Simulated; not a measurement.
# BGeH4NO, SMILES [NH2][GeH]1[BH][O]1: a ladder of methods at one geometry

Computed with an electronic-structure code, Python API.

`methods_bgeh4no.py`
```python
'''BGeH4NO at several levels of theory.'''

import dft as az

config = {
    'basis': 'def2-SVP',
}

mol = (
    az.Crystal.molecule()
    .atom('N', (-0.6603, 1.4899, -0.0845))
    .atom('Ge', (0.6457, 0.2739, 0.1255))
    .atom('B', (-0.0674, -1.6612, 0.4916))
    .atom('O', (0.3426, -1.133, -0.8222))
    .atom('H', (-0.9021, 1.5812, -1.1385))
    .atom('H', (-1.5646, 1.1549, 0.3518))
    .atom('H', (2.1018, 0.7183, -0.2906))
    .atom('H', (0.1964, -2.4811, 1.3111))
)

base = mol.calculation().basis(gaussian=config['basis'])

methods = ['mp2', 'ccsd', 'ccsd_t']
reports = [base.correlation(m).run(threads=1).report for m in methods]
print(f'Hartree-Fock reference {reports[0]["reference_energy_ev"] / 27.211386246:.6f} Ha')
best = reports[-1]['free_energy_ev'] - reports[-1]['reference_energy_ev']
for method, each in zip(methods, reports):
    gained = each['free_energy_ev'] - each['reference_energy_ev']
    print(f'{method:8s} total {each["free_energy_ev"] / 27.211386246:.6f} Ha  correlation {gained:9.4f} eV  ({100 * gained / best:.1f} % of the last)')
```

```console
$ python methods_bgeh4no.py
Hartree-Fock reference -2231.239099 Ha
mp2      total -2231.914269 Ha  correlation  -18.3723 eV  (93.9 % of the last)
ccsd     total -2231.934406 Ha  correlation  -18.9203 eV  (96.7 % of the last)
ccsd_t   total -2231.958236 Ha  correlation  -19.5687 eV  (100.0 % of the last)
```

Total energies depend on the basis set; only differences at equal settings carry meaning. The geometry is a force-field or estimated start, not a minimum of this method, and the basis set is short of its limit. A lower total doesn't mark the better method: functionals have no common bound, and MP2 and coupled cluster aren't variational. Inner cores stay frozen; a filled d shell under the valence of the heavier atoms is correlated with it. Finished in 26 s on 1 thread of Arm Neoverse V1, with other jobs on the host, peak memory 0.41 GiB.
